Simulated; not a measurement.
# BiTeBr: the cell at several levels of theory

How does the equilibrium cell of BiTeBr as a Janus 2H monolayer depend on the functional? It is relaxed with PBE, r2SCAN, PBEsol, LDA and HSE06. This is a trial cell built on a prototype, not taken from a measured structure, and it needn't be the compound's ground state.

The runs shown are made with an electronic-structure code. PAW datasets, plane waves, zero pressure. No spin polarisation. The prototype was imposed, so other structures may be more stable.

## 1. The structure to begin with

The sheet's in-plane cell has a = 3.702 Å, b = 3.702 Å (γ = 120.0°), and its outermost atoms lie 3.61 Å apart along the normal. Near Bi stand 3 Te at 2.80 Å and 3 Br at 2.80 Å; near Te stand 3 Bi at 2.80 Å; near Br stand 3 Bi at 2.80 Å.

Structure file:

```xyz
3
Lattice="3.7018 0.0000 0.0000 -1.8509 3.2058 0.0000 0.0000 0.0000 18.0000" Properties=species:S:1:pos:R:3 pbc="T T F"
Bi    0.0000    2.1372    9.0000
Te    1.8509    1.0686   10.8072
Br    1.8509    1.0686    7.1928
```
Periodic in the plane only; c spans the vacuum.

## 2. Relaxing with PBE

Input file input.yaml:

```yaml
crystal:
  lattice:
    - [3.70177949, 0.0, 0.0]
    - [-1.850889745, 3.2058350775, 0.0]
    - [0.0, 0.0, 18.0]
  atoms:
    - { symbol: Bi, position: [0.3333333333, 0.6666666667, 0.5] }
    - { symbol: Te, position: [0.6666666667, 0.3333333333, 0.6003982189] }
    - { symbol: Br, position: [0.6666666667, 0.3333333333, 0.3996017811] }
  periodic: [true, true, false]
kpoints:
  mp_grid: { grid: [12, 12, 1] }
hamiltonian:
  xc: pbe
scf:
  occupations: { method: fermi_dirac, width: 0.02 }
relax:
  f_tol: 0.005
  cell: {}
```

Command:

```
$ dft run input.yaml --threads 4 --pin off --max-ram 5529MiB --backend cpu --events-out ev --progress --plain --runs-dir out
```

The program printed:

```text
Warning: crystal.periodic: the lattice vector that does not repeat stood 0.000° off the slab's normal, 18.000 Å along it as the deck builds it. The run solves the slab on a vector along the normal, 31.029 Å long, with every atom where it was (on the deck's vector they left 14.39 Å outside them, and the widest stretch free of ions among them is 1.81 Å). A fractional position that the run reports is one of the run's cell, which starts as this one, and not of the deck's: it goes into a deck with that cell's vectors. The slab on that cell runs as it stands in a deck that lists each atom with its symbol and moment, types crystal.periodic and leaves out crystal.checkpoint, crystal.saddle_side, crystal.structure_sha256, crystal.space_group, crystal.setting, crystal.reduce_to_primitive, crystal.supercell, crystal.defects and each atom's wyckoff. Where those keys changed the vectors of the plane, lay the indices of each lattice_plane and lattice_line anew on these rows. Along the normal they count this vector already. An outside_sphere can name other atoms there (type this run's as sites). In the order of the run's atom list the slab is: crystal.lattice: [[3.70177949, 0.0, 0.0], [-1.850889745, 3.2058350775, 0.0], [0.0, -0.0, 31.028671760800002]]; position: [0.3333333332999999, 0.6666666666999999, 0.29005431071561777]; position: [0.6666666667, 0.3333333332999999, 0.3482961830758482]; position: [0.6666666667, 0.3333333332999999, 0.23181243835538737];
Warning: RAYON_NUM_THREADS=4 ignored (pool sized by the plan → 4); use --threads N
crystal.periodic: the lattice vector that does not repeat stood 0.000° off the slab's normal, 18.000 Å along it as the deck builds it. The run solves the slab on a vector along the normal, 31.029 Å long, with every atom where it was (on the deck's vector they left 14.39 Å outside them, and the widest stretch free of ions among them is 1.81 Å). A fractional position that the run reports is one of the run's cell, which starts as this one, and not of the deck's: it goes into a deck with that cell's vectors. The slab on that cell runs as it stands in a deck that lists each atom with its symbol and moment, types crystal.periodic and leaves out crystal.checkpoint, crystal.saddle_side, crystal.structure_sha256, crystal.space_group, crystal.setting, crystal.reduce_to_primitive, crystal.supercell, crystal.defects and each atom's wyckoff. Where those keys changed the vectors of the plane, lay the indices of each lattice_plane and lattice_line anew on these rows. Along the normal they count this vector already. An outside_sphere can name other atoms there (type this run's as sites). In the order of the run's atom list the slab is: crystal.lattice: [[3.70177949, 0.0, 0.0], [-1.850889745, 3.2058350775, 0.0], [0.0, -0.0, 31.028671760800002]]; position: [0.3333333332999999, 0.6666666666999999, 0.29005431071561777]; position: [0.6666666667, 0.3333333332999999, 0.3482961830758482]; position: [0.6666666667, 0.3333333332999999, 0.23181243835538737];
Engine: dft, x86_64-unknown-linux-gnu
Pseudopotentials: kind: paw
Pseudopotential: Bi, paw, valence charge 15, recommended cutoff 420 eV (normal), Bi.paw
Pseudopotential: Te, paw, valence charge 16, recommended cutoff 420 eV (normal), Te.paw
Pseudopotential: Br, paw, valence charge 7, recommended cutoff 420 eV (normal), Br.paw
Functional definition: PBE
  parameter kappa = 0.804
  parameter beta = 0.06672455060314922
  exchange = pbe_x(kappa = kappa, mu = beta*pi^2/3)
  correlation = pbe_c(beta = beta)
Crystal: 3 atoms, lattice volume = 368.226 Å³
Basis set: ecut = 420 eV, 7243 PW (Γ), exchange–correlation on 50×50×432 points (8 copies of the dense FFT grid, shifted against one another)
Bands: 23, of which v1, the nominal top of the filled ones, is band 19 counted from 1 (18 counted from 0)
Symmetry: 6 space group operations
Space group: P3m1 (ITA 156), of the structure as read, at distance tolerance 7.2e-5 Å
k-points: 19 of 144 (time reversal used)
Non-local potential: Bi, projectors of the file, l = 0: 2, l = 1: 2, l = 2: 2, l = 3: 2
Non-local potential: Te, projectors of the file, l = 0: 2, l = 1: 2, l = 2: 2, l = 3: 2
Non-local potential: Br, projectors of the file, l = 0: 2, l = 1: 2, l = 2: 2
PAW form: soft (Blöchl's): semilocal exchange-correlation on the pseudo side does not see the compensation charge
PAW one-centre angular grid: Bi, 590 points (default); XC on 64 Gauss nodes
PAW one-centre angular grid: Te, 590 points (default); XC on 64 Gauss nodes
PAW one-centre angular grid: Br, 110 points (default); XC on 64 Gauss nodes
Initial density: superposition of atomic densities (neutral atoms: chi_scale 0, normalization atom), corrected by the library's trained network
Initial wavefunctions: pseudopotential atomic-orbital guess
Functional: x = pbe(κ = 0.804, μ = 0.2195149727645171), c = pbe(β = 0.06672455060314922)
SCF iter   1: F=—  HF=-22159.105502 eV  |F-HF|=—  |Δ(HF+E_count)|=         —  Δρ=1.35e-3  dr2=1.56e-2  ethr=1.77e-3  ⟨swp⟩=20.1  Hψ=4314  notcnv=0
preconditioner: auto → Resta (q_TF=auto, 1.869 Å⁻¹)  ε∞=1.7  [insulator: Δε(μ)=0.547 eV  Ē_g=9.766 eV  σ=0.020 eV  W_gap=1.00  n_scr=18 (ndim 8)  ℏωp=8.2 eV  f_vac=0.755  D(μ)=0.00/eV (n_scr^D=0)  ε∞_Penn≈1.7  vacuum switching on, ρ_ref=6.9e-3 e/Å³]
SCF iter   2: F=—  HF=-22159.104949 eV  |F-HF|=—  |Δ(HF+E_count)|=   5.53e-4  Δρ=8.03e-4  dr2=4.60e-3  ethr=4.10e-5  ⟨swp⟩=4.8  Hψ=1333  notcnv=0
SCF iter   3: F=—  HF=-22159.106057 eV  |F-HF|=—  |Δ(HF+E_count)|=   1.11e-3  Δρ=5.08e-4  dr2=1.38e-2  ethr=1.21e-5  ⟨swp⟩=5.1  Hψ=1132  notcnv=0  recentre
SCF iter   4: F=—  HF=-22159.105574 eV  |F-HF|=—  |Δ(HF+E_count)|=   4.83e-4  Δρ=3.82e-4  dr2=5.25e-3  ethr=1.21e-5  ⟨swp⟩=4.4  Hψ=794  notcnv=0
SCF iter   5: F=—  HF=-22159.105479 eV  |F-HF|=—  |Δ(HF+E_count)|=   9.54e-5  Δρ=9.59e-5  dr2=3.81e-5  ethr=1.21e-5  ⟨swp⟩=4.3  Hψ=659  notcnv=0
SCF iter   6: F=—  HF=-22159.105561 eV  |F-HF|=—  |Δ(HF+E_count)|=   8.17e-5  Δρ=4.37e-5  dr2=1.35e-5  ethr=1.00e-7  ⟨swp⟩=4.3  Hψ=1178  notcnv=0
SCF iter   7: F=—  HF=-22159.105560 eV  |F-HF|=—  |Δ(HF+E_count)|=   5.61e-7  Δρ=1.60e-5  dr2=8.21e-7  ethr=3.55e-8  ⟨swp⟩=2.9  Hψ=755  notcnv=0
SCF iter   8: F=-22159.105561 eV  HF=-22159.105561 eV  |F-HF|=3.74e-8  |Δ(HF+E_count)|=   4.25e-7  Δρ=2.84e-6  dr2=4.15e-8  ethr=2.63e-10  ⟨swp⟩=6.1  Hψ=2906  notcnv=0
SCF 1 converged in 8 iterations: F = -22159.105561 eV  dr2 = 4.15e-8
relax step   1: F+E_penalty+E_count = -22159.10556060 eV  Δ(F+E_penalty+E_count) = +0.000e0 eV  max|allowed force component| = 3.344e0 eV/Å  Δτ_max = 0.0000 Å  P = +16.008 N/m  Ω = 368.226 Å³  fix = [c, alpha, beta]  reactions: c +0.000 N/m  (8 SCF iters, dr2 threshold 1.00e-7 eV, accepted)
Crystal: 3 atoms, lattice volume = 378.469 Å³
Basis set: ecut = 420 eV, 7423 PW (Γ), exchange–correlation on 50×50×432 points (8 copies of the dense FFT grid, shifted against one another)
Initial density: handed on by an earlier stage of this run
Initial wavefunctions: those handed on with the density
iter 1 solved again at ethr=2.76e-4 eV; its pass at ethr=3.10e-3 eV (dr2=1.05e-1 eV) is discarded
SCF iter   1: F=—  HF=-22160.142134 eV  |F-HF|=—  |Δ(HF+E_count)|=         —  Δρ=2.96e-3  dr2=1.05e-1  ethr=2.76e-4  ⟨swp⟩=2.3  Hψ=3815  notcnv=0
preconditioner: auto → Resta (q_TF=auto, 1.860 Å⁻¹)  ε∞=1.8  [insulator: Δε(μ)=0.180 eV  Ē_g=9.078 eV  σ=0.020 eV  W_gap=0.97  n_scr=18 (ndim 8)  ℏωp=8.0 eV  f_vac=0.742  D(μ)=0.06/eV (n_scr^D=0)  ε∞_Penn≈1.8  vacuum switching on, ρ_ref=6.0e-3 e/Å³]
SCF iter   2: F=—  HF=-22160.151934 eV  |F-HF|=—  |Δ(HF+E_count)|=   9.80e-3  Δρ=2.77e-3  dr2=4.02e-1  ethr=2.76e-4  ⟨swp⟩=4.5  Hψ=919  notcnv=0  recentre
preconditioner: auto → LDOS  [metal: Δε(μ)=0.029 eV  Ē_g=9.070 eV  σ=0.020 eV  W_gap=0.35  n_scr=18 (ndim 8)  ℏωp=8.1 eV  f_vac=0.742  D(μ)=0.61/eV (n_scr^D=4)  β→1.0]
SCF iter   3: F=—  HF=-22160.129268 eV  |F-HF|=—  |Δ(HF+E_count)|=   2.27e-2  Δρ=1.82e-3  dr2=4.08e-2  ethr=2.76e-4  ⟨swp⟩=4.2  Hψ=902  notcnv=0
SCF iter   4: F=—  HF=-22160.124196 eV  |F-HF|=—  |Δ(HF+E_count)|=   5.07e-3  Δρ=4.49e-4  dr2=2.80e-3  ethr=1.07e-4  ⟨swp⟩=2.7  Hψ=728  notcnv=0
SCF iter   5: F=—  HF=-22160.124256 eV  |F-HF|=—  |Δ(HF+E_count)|=   6.00e-5  Δρ=1.43e-4  dr2=1.22e-4  ethr=7.36e-6  ⟨swp⟩=3.5  Hψ=935  notcnv=0
SCF iter   6: F=—  HF=-22160.124348 eV  |F-HF|=—  |Δ(HF+E_count)|=   9.23e-5  Δρ=4.56e-5  dr2=1.77e-5  ethr=3.22e-7  ⟨swp⟩=3.5  Hψ=1024  notcnv=0
SCF iter   7: F=—  HF=-22160.124345 eV  |F-HF|=—  |Δ(HF+E_count)|=   2.97e-6  Δρ=1.20e-5  dr2=1.33e-6  ethr=4.65e-8  ⟨swp⟩=3.4  Hψ=839  notcnv=0
SCF iter   8: F=-22160.124345 eV  HF=-22160.124345 eV  |F-HF|=3.10e-8  |Δ(HF+E_count)|=   1.39e-7  Δρ=4.26e-6  dr2=1.10e-7  ethr=7.89e-10  ⟨swp⟩=7.7  Hψ=2242  notcnv=0
SCF 2 converged in 8 iterations: F = -22160.124345 eV  dr2 = 1.10e-7
relax step   2: F+E_penalty+E_count = -22160.12434487 eV  Δ(F+E_penalty+E_count) = -1.019e0 eV  max|allowed force component| = 1.187e0 eV/Å  Δτ_max = 0.1903 Å  P = +8.514 N/m  Ω = 378.469 Å³  energy of the carried Pulay correction = -4.779e-4 eV  fix = [c, alpha, beta]  reactions: c +0.000 N/m  (8 SCF iters, dr2 threshold 3.00e-7 eV, accepted)
Crystal: 3 atoms, lattice volume = 416.052 Å³
Basis set: ecut = 420 eV, 8239 PW (Γ), exchange–correlation on 50×50×432 points (8 copies of the dense FFT grid, shifted against one another)
iter 1 solved again at ethr=1.78e-4 eV; its pass at ethr=3.10e-3 eV (dr2=6.75e-2 eV) is discarded
SCF iter   1: F=—  HF=-22160.613099 eV  |F-HF|=—  |Δ(HF+E_count)|=         —  Δρ=1.20e-3  dr2=6.93e-2  ethr=1.78e-4  ⟨swp⟩=3.0  Hψ=4180  notcnv=0
preconditioner: auto → Resta (q_TF=auto, 1.831 Å⁻¹)  ε∞=1.8  [insulator: Δε(μ)=0.646 eV  Ē_g=8.852 eV  σ=0.020 eV  W_gap=1.00  n_scr=18 (ndim 8)  ℏωp=7.7 eV  f_vac=0.745  D(μ)=0.00/eV (n_scr^D=0)  ε∞_Penn≈1.8  vacuum switching on, ρ_ref=5.7e-3 e/Å³]
SCF iter   2: F=—  HF=-22160.634908 eV  |F-HF|=—  |Δ(HF+E_count)|=   2.18e-2  Δρ=2.57e-3  dr2=4.29e-1  ethr=1.78e-4  ⟨swp⟩=4.2  Hψ=826  notcnv=0  recentre
SCF iter   3: F=—  HF=-22160.606782 eV  |F-HF|=—  |Δ(HF+E_count)|=   2.81e-2  Δρ=7.02e-4  dr2=2.28e-2  ethr=1.78e-4  ⟨swp⟩=4.4  Hψ=816  notcnv=0
SCF iter   4: F=—  HF=-22160.604691 eV  |F-HF|=—  |Δ(HF+E_count)|=   2.09e-3  Δρ=3.56e-4  dr2=6.45e-4  ethr=6.00e-5  ⟨swp⟩=2.9  Hψ=718  notcnv=0
SCF iter   5: F=—  HF=-22160.604782 eV  |F-HF|=—  |Δ(HF+E_count)|=   9.16e-5  Δρ=1.01e-4  dr2=9.27e-5  ethr=1.70e-6  ⟨swp⟩=3.3  Hψ=936  notcnv=0
SCF iter   6: F=—  HF=-22160.604879 eV  |F-HF|=—  |Δ(HF+E_count)|=   9.63e-5  Δρ=3.18e-5  dr2=4.85e-6  ethr=2.44e-7  ⟨swp⟩=3.0  Hψ=867  notcnv=0
SCF iter   7: F=—  HF=-22160.604882 eV  |F-HF|=—  |Δ(HF+E_count)|=   3.65e-6  Δρ=1.13e-5  dr2=7.75e-7  ethr=1.28e-8  ⟨swp⟩=3.5  Hψ=878  notcnv=0
SCF iter   8: F=-22160.604883 eV  HF=-22160.604883 eV  |F-HF|=7.75e-10  |Δ(HF+E_count)|=   1.33e-7  Δρ=2.24e-6  dr2=2.93e-8  ethr=7.89e-10  ⟨swp⟩=7.1  Hψ=2103  notcnv=0
SCF 3 converged in 8 iterations: F = -22160.604883 eV  dr2 = 2.93e-8
relax step   3: F+E_penalty+E_count = -22160.60488255 eV  Δ(F+E_penalty+E_count) = -4.805e-1 eV  max|allowed force component| = 4.204e-1 eV/Å  Δτ_max = 0.0234 Å  P = +4.134 N/m  Ω = 416.052 Å³  energy of the carried Pulay correction = -2.125e-3 eV  fix = [c, alpha, beta]  reactions: c +0.000 N/m  (8 SCF iters, dr2 threshold 3.00e-7 eV, accepted)
[... from here on, the SCF cycles and remarks between the steps are left out ...]
relax step   4: F+E_penalty+E_count = -22160.79778643 eV  Δ(F+E_penalty+E_count) = -1.929e-1 eV  max|allowed force component| = 9.322e-2 eV/Å  Δτ_max = 0.0486 Å  P = +1.207 N/m  Ω = 455.081 Å³  energy of the carried Pulay correction = -3.677e-3 eV  fix = [c, alpha, beta]  reactions: c +0.000 N/m  (8 SCF iters, dr2 threshold 3.00e-7 eV, accepted)
relax step   5: F+E_penalty+E_count = -22160.81849839 eV  Δ(F+E_penalty+E_count) = -2.071e-2 eV  max|allowed force component| = 1.735e-2 eV/Å  Δτ_max = 0.0205 Å  P = +0.108 N/m  Ω = 472.660 Å³  energy of the carried Pulay correction = -4.330e-3 eV  fix = [c, alpha, beta]  reactions: c +0.000 N/m  (7 SCF iters, dr2 threshold 3.00e-7 eV, accepted)
relax step   6: F+E_penalty+E_count = -22160.81860275 eV  Δ(F+E_penalty+E_count) = -1.044e-4 eV  max|allowed force component| = 4.333e-3 eV/Å  Δτ_max = 0.0009 Å  P = +0.005 N/m  Ω = 474.216 Å³  energy of the carried Pulay correction = -4.387e-3 eV  fix = [c, alpha, beta]  reactions: c +0.000 N/m  (6 SCF iters, dr2 threshold 1.88e-8 eV, accepted)
relax step   7: F+E_penalty+E_count = -22160.83209711 eV  Δ(F+E_penalty+E_count) = -1.349e-2 eV  max|allowed force component| = 3.609e-3 eV/Å  Δτ_max = 0.0000 Å  P = +0.259 N/m  Ω = 474.216 Å³  fix = [c, alpha, beta]  reactions: c +0.000 N/m  stress off target by 2.59e-1 N/m on what of the cell is left free  SCF on the basis re-selected at this cell (its energy is not comparable with the rows above)  (10 SCF iters)
relax step   8: F+E_penalty+E_count = -22160.83334194 eV  Δ(F+E_penalty+E_count) = -1.245e-3 eV  max|allowed force component| = 1.010e-2 eV/Å  Δτ_max = 0.0053 Å  P = +0.044 N/m  Ω = 478.661 Å³  energy of the carried Pulay correction = -1.355e-4 eV  fix = [c, alpha, beta]  reactions: c +0.000 N/m  (6 SCF iters, dr2 threshold 9.07e-8 eV, accepted)
relax step   9: F+E_penalty+E_count = -22160.83337399 eV  Δ(F+E_penalty+E_count) = -3.205e-5 eV  max|allowed force component| = 1.654e-2 eV/Å  Δτ_max = 0.0055 Å  P = +0.014 N/m  Ω = 480.125 Å³  energy of the carried Pulay correction = -1.802e-4 eV  fix = [c, alpha, beta]  reactions: c +0.000 N/m  (7 SCF iters, dr2 threshold 6.37e-9 eV, accepted)
relax step  10: F+E_penalty+E_count = -22160.83339687 eV  Δ(F+E_penalty+E_count) = -2.287e-5 eV  max|allowed force component| = 2.482e-4 eV/Å  Δτ_max = 0.0018 Å  P = -0.000 N/m  Ω = 480.055 Å³  energy of the carried Pulay correction = -1.781e-4 eV  fix = [c, alpha, beta]  reactions: c -0.000 N/m  (5 SCF iters, dr2 threshold 1.71e-8 eV, accepted)
iter 1 solved again at ethr=1.51e-6 eV; its pass at ethr=3.10e-3 eV (dr2=5.73e-4 eV) is discarded
SCF iter   1: F=—  HF=-22160.832116 eV  |F-HF|=—  |Δ(HF+E_count)|=         —  Δρ=5.32e-5  dr2=3.15e-7  ethr=1.51e-6  ⟨swp⟩=5.4  Hψ=5342  notcnv=0
eigensolver tolerance schedule: the retry pair's looser diagonalisation over-reported the residual by 1816.28 of it (diagonalisation noise at 7.59 of the residual, at the tolerance the schedule requests for it); recorded, not acted on — ethr = c·dr2/N_el stays at c = 1.0e-1
preconditioner: auto → Resta (q_TF=auto, 1.788 Å⁻¹)  ε∞=1.7  [insulator: Δε(μ)=1.848 eV  Ē_g=8.427 eV  σ=0.020 eV  W_gap=1.00  n_scr=46 (ndim 8)  ℏωp=7.2 eV  f_vac=0.751  D(μ)=0.00/eV (n_scr^D=0)  ε∞_Penn≈1.7  vacuum switching on, ρ_ref=5.2e-3 e/Å³]
SCF iter   2: F=—  HF=-22160.833000 eV  |F-HF|=—  |Δ(HF+E_count)|=   8.84e-4  Δρ=2.66e-5  dr2=9.52e-8  ethr=8.29e-10  ⟨swp⟩=5.3  Hψ=1584  notcnv=0
SCF iter   3: F=—  HF=-22160.833524 eV  |F-HF|=—  |Δ(HF+E_count)|=   5.24e-4  Δρ=5.18e-6  dr2=5.87e-8  ethr=2.50e-10  ⟨swp⟩=3.7  Hψ=910  notcnv=0
SCF iter   4: F=—  HF=-22160.833566 eV  |F-HF|=—  |Δ(HF+E_count)|=   4.22e-5  Δρ=1.57e-6  dr2=1.98e-8  ethr=1.54e-10  ⟨swp⟩=2.6  Hψ=617  notcnv=0
SCF iter   5: F=—  HF=-22160.833572 eV  |F-HF|=—  |Δ(HF+E_count)|=   6.32e-6  Δρ=7.97e-7  dr2=1.88e-8  ethr=5.22e-11  ⟨swp⟩=2.6  Hψ=575  notcnv=0
SCF iter   6: F=—  HF=-22160.833574 eV  |F-HF|=—  |Δ(HF+E_count)|=   1.69e-6  Δρ=3.67e-7  dr2=3.73e-9  ethr=4.94e-11  ⟨swp⟩=1.9  Hψ=515  notcnv=0
SCF iter   7: F=—  HF=-22160.833575 eV  |F-HF|=—  |Δ(HF+E_count)|=   7.00e-7  Δρ=8.45e-8  dr2=1.76e-10  ethr=9.81e-12  ⟨swp⟩=2.4  Hψ=568  notcnv=0
SCF iter   8: F=-22160.833575 eV  HF=-22160.833575 eV  |F-HF|=3.05e-9  |Δ(HF+E_count)|=   9.77e-8  Δρ=1.20e-8  dr2=1.37e-12  ethr=1.00e-12  ⟨swp⟩=8.4  Hψ=2981  notcnv=0
SCF 11 converged in 8 iterations: F = -22160.833575 eV  dr2 = 1.37e-12
relax step  11: F+E_penalty+E_count = -22160.83357468 eV  Δ(F+E_penalty+E_count) = -1.778e-4 eV  max|allowed force component| = 2.317e-4 eV/Å  Δτ_max = 0.0000 Å  P = -0.001 N/m  Ω = 480.055 Å³  fix = [c, alpha, beta]  reactions: c -0.000 N/m  stress off target by 1.10e-3 N/m on what of the cell is left free  SCF on the basis re-selected at this cell (its energy is not comparable with the rows above)  (8 SCF iters)
basis re-selected at this cell: Δ(F+E_penalty+E_count) = -1.778e-4 eV, ΔP = -0.001 N/m vs the last step (what re-selecting the basis moved, of the pressure what is left beyond the Pulay correction that the steps carried, after the strain that the cell walked since its last selection, with what the two solves' SCF thresholds leave and, on support functions, any second-order correction that the steps lacked; it is no measure of the basis error at this ecutwfc). This SCF's stress stands 1.10e-3 N/m from its target on what of the cell is left free (relax.cell.stress_2d_tol is 5.00e-2 N/m) and its largest allowed force component is 2.32e-4 eV/Å (relax.f_tol is 5.00e-3 eV/Å): within both
SCF converged after 8 iterations
Free energy (F): -22160.833575 eV
Harris-Foulkes:  -22160.833575 eV  (|F-HF|=3.05e-9)
Internal energy: -22160.833575 eV  (E = F + TS)
E sigma→0 (E₀):  -22160.833575 eV
Fermi energy:    -5.317953 eV
--- Per-component energies (eV) ---
  E_band       = -906.015726
  E_kinetic    = 613.007383
  E_local      = -54109.871026  (includes V_loc(G=0)·N_el)
  E_nonlocal   = 321.409584
  E_hartree    = 26648.665719
  E_xc         = -539.228103
  E_vxc        = -350.504882  (∫ρ·V_xc dr)
  E_paw        = -17571.656600  (= ΣΔE_a)
  E_vpaw       = -677.387660  (= ΣTr[D̂ρ^β])
  E_aug_tail   = -0.000630  (compensation charges beyond the density's cutoff)
  E_ewald      = 22476.840099
  E_smearing   = -0.000000  (= −TS)
  E_closure    = 0.000000  (closes the sum)
  Σ components = -22160.833575   (vs F -22160.833575, Δ=0.00e0)
--- Forces (eV/Å), atoms counted from 1 ---
  atom   1  Bi    -0.00000000    -0.00000000    -0.00021573
  atom   2  Te     0.00000000     0.00000000     0.00023166
  atom   3  Br     0.00000000     0.00000000    -0.00001597
  max |Σ_I F_I| component: 3.83e-8 eV/Å
--- 2D stress c σ (N/m, compression-positive) ---
       -0.001097       0.000000       0.000000
        0.000000      -0.001097       0.000000
        0.000000       0.000000      -0.000000
  P = ½ c Tr σ = -0.0011 N/m
--- Relaxed structure (9 steps of the walk, 9 accepted, 2 SCFs on fresh bases) ---
  F+E_penalty+E_count = -22160.83357468 eV   max|allowed force component| = 2.317e-4 eV/Å   (the final SCF, on the basis selected at the relaxed cell)
  cell:  # Å, volume = 480.0551 Å³
    - [4.22667278488834, -6.631139066130742e-35, 1.065900005073654e-79]
    - [-2.11333639244417, 3.6604060051976224, 5.867921888609377e-80]
    - [8.934476371933789e-79, 1.0837773021197756e-78, 31.028671760800002]
  atoms:
    - { symbol: Bi, position: [0.33333333333333326, 0.6666666666666665, 0.29169219584270456] }
    - { symbol: Te, position: [0.6666666666666665, 0.33333333333333326, 0.35131691464519] }
    - { symbol: Br, position: [0.6666666666666665, 0.33333333333333326, 0.2271538216589588] }
```

It took 92 s on 4 threads of AMD EPYC (Zen 3), shared host; peak memory 0.85 GiB.

The steps:

```
step  energy change (meV/atom)  largest force (eV/Å)  area (Å²/atom)
   1                       0.0                3.3438           3.956
   2                    -339.6                1.1868           4.066
   3                    -499.8                0.4204           4.470
   4                    -564.1                0.0932           4.889
   5                    -571.0                0.0173           5.078
   6                    -571.0                0.0043           5.094
   7                    -575.5                0.0036           5.094
   8                    -575.9                0.0101           5.142
   9                    -575.9                0.0165           5.158
  10                    -575.9                0.0002           5.157
  11                    -576.0                0.0002           5.157
```

The table lists every geometry solved, with passes on a fresh basis, whose energies don't compare exactly with the rows above.

|  | before | after | change |
| --- | --- | --- | --- |
| a (Å) | 3.702 | 4.227 | +14.18 % |
| area (Å²/atom) | 3.956 | 5.157 | +30.37 % |
| shortest distance (Å) | 2.799 | 3.062 | +9.41 % |
| thickness (Å) | 3.614 | 3.853 | +0.238 Å |

(Part 1 of 3 ends here.)
